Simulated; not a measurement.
# AlF3 + H2: a complex and its separated parts

Aim: how far the complex at one end of a reaction step lies below its separated, relaxed parts, level by level.

Method: PBE0-D4/def2-TZVP structures, single points in def2-TZVPP, no counterpoise correction; program: unnamed code, Gaussian basis.

Levels: SPW92, PBE-D4, BLYP-D4, r2SCAN-D4, B97M-V, PBE0-D4, B3LYP-D4, r2SCAN0-D4, BHLYP-D4, CAM-B3LYP-D4, wB97X-V, wB97M-V, B2PLYP, PBE-QIDH, RPA on PBE, Hartree-Fock, MP2, CCSD, CCSD(T).

Correlated methods freeze the cores. B3LYP uses VWN-RPA correlation. B2PLYP carries no dispersion term here.

94 further runs of the same task are left out: 94 set aside as unsound or not needed.

## (1) Starting geometry

The complex: 6 atoms, charge 0, spin multiplicity 1.

Atoms are counted from 1 here; the program's logs count them from 0.

Bond lengths: Al1–F2 1.636 Å, Al1–F3 1.635 Å, Al1–F4 1.635 Å, H5–H6 0.758 Å. Angles: F2–Al1–F3 119.8°, F2–Al1–F4 119.8°, F3–Al1–F4 119.3°.

Coordinates:

```
Al   -0.48147   -0.38326    0.20382
F    -1.55857    0.84088    0.06867
F    -0.32155   -1.46218   -1.01374
F     0.20434   -0.70507    1.65233
H     0.83163    1.14040   -0.48783
H     1.32553    0.56913   -0.42326
```

Its parts: AlF3 holds atoms 1, 2, 3, 4; H2 holds atoms 5, 6. Each part counts its atoms afresh in its own runs.

## (2) Relaxing AlF3 alone

relax-a/in.yaml reads:

```yaml
crystal:
  periodic: [false, false, false]
  atoms:
    - {symbol: Al, position_ang: [-0.481475, -0.383261, 0.203818]}
    - {symbol: F, position_ang: [-1.558573, 0.840883, 0.068675]}
    - {symbol: F, position_ang: [-0.321552, -1.462184, -1.013735]}
    - {symbol: F, position_ang: [0.204341, -0.705069, 1.652333]}
basis:
  gaussian: {orbitals: def2-TZVP}
hamiltonian: {xc: pbe0, dispersion: d4}
relax: {f_tol: 0.005, max_steps: 200}
```

Run with:

```console
$ dft run in.yaml --threads 2 --pin off --events-out ev --progress --plain --max-ram 4352MiB
```

The runs that follow: Relaxing H2 alone; SPW92/def2-TZVPP; PBE-D4/def2-TZVPP; BLYP-D4/def2-TZVPP; r2SCAN-D4/def2-TZVPP; B97M-V/def2-TZVPP; PBE0-D4/def2-TZVPP; B3LYP-D4/def2-TZVPP; r2SCAN0-D4/def2-TZVPP; BHLYP-D4/def2-TZVPP; CAM-B3LYP-D4/def2-TZVPP; wB97X-V/def2-TZVPP; wB97M-V/def2-TZVPP; B2PLYP/def2-TZVPP; PBE-QIDH/def2-TZVPP; RPA on PBE/def2-TZVPP; CCSD(T)/def2-TZVPP; Vibrations of AlF3; Vibrations of H2.

What does the calculation give? Wanted: complex less parts, CCSD(T)/def2-TZVPP; with zero-point energy; largest T1 diagnostic.

As calculated:

| quantity | value |
| --- | --- |
| complex less parts, CCSD(T)/def2-TZVPP | -18.4 kJ/mol |
| with zero-point energy | -8.4 kJ/mol |
| largest T1 diagnostic | 0.013 |

In words: At CCSD(T) the complex lies 18.4 kJ/mol below its parts. The functionals run from B3LYP-D4, off by +0.8 kJ/mol, to SPW92, off by -20.3 kJ/mol, against CCSD(T). Mean unsigned error by rung: LDA 20.3, GGA 3.8, meta-GGA 3.0, hybrid 3.4, range-separated hybrid 3.0, double hybrid 2.5 kJ/mol. PBE-D4 gives a relative energy 3.5 kJ/mol too low, inside chemical accuracy (1 kcal/mol, 4.2 kJ/mol). No counterpoise was applied, and triple zeta lacks some correlation, so the CCSD(T) reference has a basis error of its own, and close matches with it are partly luck.

Timing: 160 of the runs behind this (inputs of 2 to 6 atoms) took 0.05 to 31 s of wall time each (median 0.85 s), on 2 threads of Intel Xeon 6975P-C. Among them: PBE-D4/def2-TZVPP (7 runs, 2 to 6 atoms), 0.1 to 0.8 s each; B3LYP-D4/def2-TZVPP (7 runs, 2 to 6 atoms), 0.1 to 1.1 s each; r2SCAN-D4/def2-TZVPP (7 runs, 2 to 6 atoms), 0.15 to 1.4 s each; wB97X-V/def2-TZVPP (7 runs, 2 to 6 atoms), 0.15 to 2.8 s each; PBE0-D4/def2-TZVP relaxation (4 runs, 2 to 4 atoms), 0.1 to 4.2 s each; PBE0-D4/def2-TZVP (2 runs, 6 atoms), 11 to 15 s each. Each time covers all that its run computed. The hosts were shared, so the times are rough. The program was a development build.
